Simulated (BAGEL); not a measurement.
# HF/STO-3G (density fitting with qzvpp-jkfit) run of [BCOF2]+ (SMILES [O+]#CB(F)F)

Aim: the vertical ionisation energy of [BCOF2]+ at HF/STO-3G (density fitting with qzvpp-jkfit), from 2 runs. 

The results are computed with BAGEL 1.2.2.

3 further runs of the same task are left out: 2 that didn't finish, 1 set aside as unsound or not needed.

## Step 1: The structure to begin with

[BCOF2]+: 5 atoms, total charge +1, spin state singlet. As SMILES, `[O+]#CB(F)F`. The coordinates come from a GFN2-xTB relaxation.

Bond lengths: O1–C2 1.098 Å, C2–B3 1.658 Å, B3–F4 1.273 Å, B3–F5 1.273 Å. Angles: O1–C2–B3 179.5°, C2–B3–F4 117.1°, C2–B3–F5 116.7°, F4–B3–F5 126.1°.

## Step 2: The energy at HF/STO-3G (density fitting with qzvpp-jkfit)

Contents of input.json:

```json
{ "bagel": [

{
  "title": "molecule",
  "basis": "sto-3g",
  "df_basis": "qzvpp-jkfit",
  "angstrom": "true",
  "geometry": [
    { "atom": "O", "xyz": [    0.938200,   -1.316780,    1.346110 ] },
    { "atom": "C", "xyz": [    0.445030,   -0.634620,    0.641090 ] },
    { "atom": "B", "xyz": [   -0.290580,    0.407260,   -0.418110 ] },
    { "atom": "F", "xyz": [   -1.345400,   -0.004890,   -0.999910 ] },
    { "atom": "F", "xyz": [    0.252750,    1.549030,   -0.569190 ] }
  ]
},
{
  "title": "hf",
  "charge": 1
},
{
  "title": "print",
  "file": "orbitals.molden",
  "orbitals": "true"
}

]}
```

Run with:

```console
$ BAGEL_NUM_THREADS=1 BAGEL input.json > input.out
```

The program printed:

```text
* using 1 threads per process

  ===============================================================
  ===============================================================

  *** Geometry ***

  { "atom" : "O", "xyz" : [      1.772941,     -2.488354,      2.543779 ] },
  { "atom" : "C", "xyz" : [      0.840985,     -1.199258,      1.211485 ] },
  { "atom" : "B", "xyz" : [     -0.549117,      0.769610,     -0.790113 ] },
  { "atom" : "F", "xyz" : [     -2.542438,     -0.009241,     -1.889556 ] },
  { "atom" : "F", "xyz" : [      0.477628,      2.927242,     -1.075613 ] },

  Number of auxiliary basis functions:      381

  Since a DF basis is specified, we compute 2- and 3-index integrals:
    o Being stored without compression. Storage requirement is 0.002 GB

  Number of basis functions:       25
  Number of electrons      :       37

    * METHOD: MOLECULE                             0.34

  *** RHF ***

  === Nuclear Repulsion ===
   141.1179752817

      * DIIS with orbital gradients will be used.

  === RHF iteration (sto-3g) ===
      0       -331.37256266          0.03450774           0.02
      1       -331.48496087          0.02723813           0.02
      2       -331.56360281          0.00311899           0.03
      3       -331.56511778          0.00068262           0.02
      4       -331.56524106          0.00012529           0.03
      5       -331.56524623          0.00001821           0.02
      6       -331.56524634          0.00000583           0.03
      7       -331.56524636          0.00000227           0.02
      8       -331.56524636          0.00000092           0.03
      9       -331.56524636          0.00000020           0.02
     10       -331.56524636          0.00000006           0.02
     11       -331.56524636          0.00000001           0.02
     12       -331.56524636          0.00000000           0.02
    * SCF iteration converged.

    * Permanent dipole moment:
           (   -0.438853,     0.630217,    -0.630283) a.u.

    * METHOD: HF                                   0.54

    * METHOD: PRINT                                0.00

  ===============================================================
```

Wall time 1.4 s (1 thread of Intel Xeon at 2.50GHz (Skylake/Cascade Lake), shared host).

## Step 3: Doublet [BCOF2]2+ at the same level

Contents of input.json:

```json
{ "bagel": [

{
  "title": "molecule",
  "basis": "sto-3g",
  "df_basis": "qzvpp-jkfit",
  "angstrom": true,
  "geometry": [
    { "atom": "O", "xyz": [       0.938200,      -1.316780,       1.346110 ] },
    { "atom": "C", "xyz": [       0.445030,      -0.634620,       0.641090 ] },
    { "atom": "B", "xyz": [      -0.290580,       0.407260,      -0.418110 ] },
    { "atom": "F", "xyz": [      -1.345400,      -0.004890,      -0.999910 ] },
    { "atom": "F", "xyz": [       0.252750,       1.549030,      -0.569190 ] }
  ]
},

{
  "title": "uhf",
  "charge": 2,
  "nopen": 1
},

{
  "title": "print",
  "file": "orbitals.molden",
  "orbitals": true
}

]}
```

Run with:

```console
$ BAGEL_NUM_THREADS=1 BAGEL input.json > input.out
```

The program printed:

```text
* using 1 threads per process

  ===============================================================
  ===============================================================

  *** Geometry ***

  { "atom" : "O", "xyz" : [      1.772941,     -2.488354,      2.543779 ] },
  { "atom" : "C", "xyz" : [      0.840985,     -1.199258,      1.211485 ] },
  { "atom" : "B", "xyz" : [     -0.549117,      0.769610,     -0.790113 ] },
  { "atom" : "F", "xyz" : [     -2.542438,     -0.009241,     -1.889556 ] },
  { "atom" : "F", "xyz" : [      0.477628,      2.927242,     -1.075613 ] },

  Number of auxiliary basis functions:      381

  Since a DF basis is specified, we compute 2- and 3-index integrals:
    o Being stored without compression. Storage requirement is 0.002 GB

  Number of basis functions:       25
  Number of electrons      :       37

    * METHOD: MOLECULE                             0.22

  *** Open-shell HF ***

  === Nuclear Repulsion ===
   141.1179752817

      * DIIS with orbital gradients will be used.

  === UHF iteration (sto-3g) ===
      0       -330.52095379          0.07469673           0.04
      1       -330.66750390          0.06644946           0.04
      2       -330.71909639          0.05534228           0.04
      3       -330.81220016          0.00503769           0.04
      4       -330.81803177          0.00289631           0.05
      5       -330.82022165          0.00062804           0.05
      6       -330.82048639          0.00034082           0.05
      7       -330.82069524          0.00038995           0.05
      8       -330.82051612          0.00026272           0.05
      9       -330.82056824          0.00012932           0.05
     10       -330.82077175          0.00011939           0.06
     11       -330.82089800          0.00009858           0.05
     12       -330.82113521          0.00009146           0.05
     13       -330.82146807          0.00010741           0.06
     14       -330.82188849          0.00011118           0.05
     15       -330.82222390          0.00007318           0.05
     16       -330.82244001          0.00012257           0.05
     17       -330.82212550          0.00012414           0.05
     18       -330.82251064          0.00005349           0.05
     19       -330.82259290          0.00013564           0.05
     20       -330.82256976          0.00017187           0.06
     21       -330.82259121          0.00005802           0.05
     22       -330.82259374          0.00002284           0.03
     23       -330.82259391          0.00000197           0.03
     24       -330.82259391          0.00000162           0.03
     25       -330.82259391          0.00000146           0.04
     26       -330.82259391          0.00000104           0.03
     27       -330.82259391          0.00000103           0.03
     28       -330.82259391          0.00000103           0.03
     29       -330.82259391          0.00000107           0.03
     30       -330.82259391          0.00000099           0.04
     31       -330.82259391          0.00000100           0.04
     32       -330.82259391          0.00000099           0.04
     33       -330.82259391          0.00000099           0.04
     34       -330.82259391          0.00000096           0.04
     35       -330.82259391          0.00000098           0.04
     36       -330.82259391          0.00000099           0.04
     37       -330.82259391          0.00000091           0.04
     38       -330.82259391          0.00000081           0.04
     39       -330.82259391          0.00000068           0.04
     40       -330.82259391          0.00000067           0.03
     41       -330.82259391          0.00000048           0.04
     42       -330.82259391          0.00000057           0.05
     43       -330.82259391          0.00000056           0.05
     44       -330.82259391          0.00000045           0.05
     45       -330.82259391          0.00000041           0.05
     46       -330.82259391          0.00000039           0.05
     47       -330.82259391          0.00000039           0.05
     48       -330.82259391          0.00000036           0.05
     49       -330.82259391          0.00000039           0.05
     50       -330.82259391          0.00000032           0.05
     51       -330.82259391          0.00000029           0.04
     52       -330.82259391          0.00000027           0.03
     53       -330.82259391          0.00000023           0.05
     54       -330.82259391          0.00000024           0.05
     55       -330.82259391          0.00000025           0.05
     56       -330.82259391          0.00000024           0.05
     57       -330.82259391          0.00000024           0.04
     58       -330.82259391          0.00000024           0.05
     59       -330.82259391          0.00000024           0.05
     60       -330.82259391          0.00000022           0.05
     61       -330.82259391          0.00000018           0.05
     62       -330.82259391          0.00000018           0.05
     63       -330.82259391          0.00000016           0.03
     64       -330.82259391          0.00000015           0.03
     65       -330.82259391          0.00000014           0.03
     66       -330.82259391          0.00000015           0.04
     67       -330.82259391          0.00000014           0.04
     68       -330.82259391          0.00000014           0.03
     69       -330.82259391          0.00000013           0.03
     70       -330.82259391          0.00000010           0.03
     71       -330.82259391          0.00000009           0.05
     72       -330.82259391          0.00000007           0.04
     73       -330.82259391          0.00000007           0.04
     74       -330.82259391          0.00000006           0.05
     75       -330.82259391          0.00000006           0.05
     76       -330.82259391          0.00000006           0.05
     77       -330.82259391          0.00000005           0.05
     78       -330.82259391          0.00000004           0.05
     79       -330.82259391          0.00000004           0.04
     80       -330.82259391          0.00000004           0.04
     81       -330.82259391          0.00000004           0.05
     82       -330.82259391          0.00000003           0.04
     83       -330.82259391          0.00000003           0.04
     84       -330.82259391          0.00000003           0.03
     85       -330.82259391          0.00000003           0.04
     86       -330.82259391          0.00000003           0.03
     87       -330.82259391          0.00000003           0.03
     88       -330.82259391          0.00000002           0.03
     89       -330.82259391          0.00000002           0.04
     90       -330.82259391          0.00000001           0.04
    * SCF iteration converged.

    * S^2 (UHF) is 0.9440

    * Permanent dipole moment:
           (   -0.034899,     0.061275,    -0.050070) a.u.

    * METHOD: UHF                                  4.06

    * METHOD: PRINT                                0.00

  ===============================================================
```

Wall time 4.8 s (1 thread of Intel Xeon at 2.50GHz (Skylake/Cascade Lake), shared host).

## Step 4: Outcome

Level: HF/STO-3G (density fitting with qzvpp-jkfit).

| quantity | value |
| --- | --- |
| singlet [BCOF2]+: total energy | -331.56525 Eh |
| singlet [BCOF2]+: HOMO energy | -20.74 eV |
| singlet [BCOF2]+: LUMO energy | -3.46 eV |
| singlet [BCOF2]+: HOMO–LUMO gap | 17.28 eV |
| doublet [BCOF2]2+: total energy | -330.82259 Eh |
| doublet [BCOF2]2+: ⟨S²⟩ | 0.944 |
| vertical ionisation energy (to the doublet dication) | 20.209 eV |

Removing an electron at fixed nuclei costs 20.21 eV (466 kcal/mol). The negative HOMO energy of the first species, 20.74 eV, lies 0.53 eV above that difference. In a minimal basis such a difference can be off by several eV, whatever the method. ⟨S²⟩ (doublet [BCOF2]2+) is 0.94 where a pure doublet has 0.75: the reference is spin-contaminated.
